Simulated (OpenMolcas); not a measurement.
# C4H2O3 (maleic anhydride) at CCSD(T)/6-31G(d,p) (Cholesky decomposition, spherical functions)

Aim: the energy change on altering one bond length of C4H2O3 (maleic anhydride) at CCSD(T)/6-31G** (Cholesky decomposition, spherical functions), from 2 runs. 

The calculation is run with OpenMolcas 26.06.

2 further runs of the same task are left out: 2 that didn't finish.

**1. Starting point**

C4H2O3 has 9 atoms, charge 0, and is taken as a singlet. As SMILES, `O=C1C=CC(=O)O1`. Geometry: relaxed at GFN2-xTB.

Bond lengths: O1–C2 1.189 Å, C2–C3 1.491 Å, C3–C4 1.329 Å, C4–C5 1.491 Å, C5–O6 1.189 Å, C2–O7 1.372 Å, C5–O7 1.372 Å, C3–H8 1.073 Å, C4–H9 1.073 Å. Some angles: O1–C2–C3 129.5°, O1–C2–O7 123.4°, C3–C2–O7 107.1°, C2–C3–C4 107.9°, C3–C4–C5 107.9°, C4–C5–O6 129.5°, C4–C5–O7 107.1°, O6–C5–O7 123.4°, C2–O7–C5 110.0°, C2–C3–H8 121.9°.

**2. A single-point energy at CCSD(T)/6-31G(d,p) (Cholesky decomposition, spherical functions)**

Contents of job.input:

```
&GATEWAY
BasLib=$CurrDir
Coord
9
bohr
O      2.93812728    -1.74907381    -3.17899177
C      1.53475997    -0.77053583    -1.72297669
C      0.22975290    -1.86727618     0.52160220
C     -1.15241168    -0.05340366     1.57493555
C     -0.80281235     2.29603614     0.05773113
O     -1.69546228     4.33578762     0.35468270
O      0.82495994     1.71861142    -1.87680040
H      0.47277168    -3.80762807     1.05900252
H     -2.34964767    -0.10249874     3.21083366
Basis=6-31Gss
Group=NoSym
&SEWARD
High
&SCF
PrOrbitals=0
&CHCC
Frozen=7
&CHT3
Frozen=7
```

The basis set 6-31G** is read from a file made from the Basis Set Exchange's data (not shown).

Launch:

```sh
$ export MOLCAS_MEM=1860
$ pymolcas job.input > job.log
```

Output:

```text
--- Start Module: gateway ---
[...]
--- Stop Module: gateway /rc=_RC_ALL_IS_WELL_ ---
[...]
      Basis functions          108
[...]
       Convergence after  12 Iterations
[...]
::    Total SCF energy                               -377.2309149791
[...]
      Total spin, S                                     0.0000000000
[...]
      Total electronic charge=   50.000000
      Total            charge=   -0.000000
[...]
      Dipole Moment (debye):
      Origin of the operator (angstrom)=    0.1560    0.3250   -0.3548
                   X= -1.4480E+00               Y= -3.0116E+00               Z=  3.2909E+00           Total=  4.6900E+00
      Quadrupole Moment (debye*angstrom):
[...]
--- Start Module: chcc ---
[...]
--- Stop Module: chcc /rc=_RC_ALL_IS_WELL_ ---
[...]
--- Start Module: cht3 ---
[...]
--- Stop Module: cht3 /rc=_RC_ALL_IS_WELL_ ---
[...]
```

Run time: 8.3 min. Hardware: 1 thread of Arm Neoverse V2, shared host; peak memory 0.29 GiB.

**3. The distorted shape**

Contents of job.inp:

```
&gateway
 baslib
 $CurrDir
 coord
 9
 bohr
 O      2.81661033    -0.77883361    -3.44770894
 C      1.41324302     0.19970437    -1.99169386
 C      0.10823595    -0.89703598     0.25288504
 C     -1.27392863     0.91683653     1.30621838
 C     -0.92432930     3.26627633    -0.21098603
 O     -1.81697923     5.30602781     0.08596553
 O      0.70344299     2.68885162    -2.14551756
 H      0.47277168    -3.80762807     1.05900252
 H     -2.47116462     0.86774145     2.94211649
 basis
 6-31Gss
 group
 NoSym

&seward
 high

&scf
 prorbitals
 0

&chcc
 frozen
 7

&cht3
 frozen
 7
```

The basis set 6-31G** is read from a file made from the Basis Set Exchange's data (not shown).

Launch:

```sh
$ export MOLCAS_MEM=1860
$ pymolcas job.inp > job.log
```

Output:

```text
--- Start Module: gateway ---
[...]
--- Stop Module: gateway /rc=_RC_ALL_IS_WELL_ ---
[...]
      Basis functions          108
[...]
       Convergence after  13 Iterations
[...]
::    Total SCF energy                               -377.1375986520
[...]
      Total spin, S                                     0.0000000000
[...]
      Total electronic charge=   50.000000
      Total            charge=   -0.000000
[...]
      Dipole Moment (debye):
      Origin of the operator (angstrom)=    0.0924    0.8331   -0.4956
                   X= -1.4169E+00               Y= -3.0380E+00               Z=  3.2609E+00           Total=  4.6765E+00
      Quadrupole Moment (debye*angstrom):
[...]
--- Start Module: chcc ---
[...]
--- Stop Module: chcc /rc=_RC_ALL_IS_WELL_ ---
[...]
--- Start Module: cht3 ---
[...]
--- Stop Module: cht3 /rc=_RC_ALL_IS_WELL_ ---
[...]
```

Wall time 7.3 min (1 thread of Arm Neoverse V2, shared host); peak memory 0.29 GiB.

**4. Outcome**

Level: CCSD(T)/6-31G** (Cholesky decomposition, spherical functions), 7 core orbitals frozen.

| quantity | value |
| --- | --- |
| first shape: total energy | -378.30460 Eh |
| first shape: dipole moment (mean-field density) | 4.69 D |
| first shape: HOMO energy (Hartree–Fock orbitals) | -12.08 eV |
| first shape: LUMO energy (Hartree–Fock orbitals) | 0.83 eV |
| first shape: HOMO–LUMO gap (Hartree–Fock orbitals) | 12.91 eV |
| first shape: correlation energy (7 core orbitals frozen) | -1073.7 mEh |
| first shape: (T) correction | -39.66 mEh |
| distorted shape: total energy | -378.22521 Eh |
| distorted shape: dipole moment (mean-field density) | 4.68 D |
| distorted shape: HOMO energy (Hartree–Fock orbitals) | -12.10 eV |
| distorted shape: LUMO energy (Hartree–Fock orbitals) | 0.85 eV |
| distorted shape: HOMO–LUMO gap (Hartree–Fock orbitals) | 12.95 eV |
| distorted shape: correlation energy (7 core orbitals frozen) | -1087.6 mEh |
| distorted shape: (T) correction | -41.80 mEh |
| energy change with the C3–H8 bond stretched from 1.073 to 1.610 Å | 2.160 eV |

In words: With the C3–H8 bond stretched from 1.073 to 1.610 Å the energy rises by 2.16 eV (208 kJ/mol). The first shape isn't relaxed at this level, so the change isn't measured from a minimum. The triples (first shape) make up 3.7 % of the correlation energy. Mulliken charges (distorted shape) of the mean-field density run from -0.65 on O7 to +0.82 on C5; they depend strongly on the basis. The triples (distorted shape) make up 3.8 % of the correlation energy.
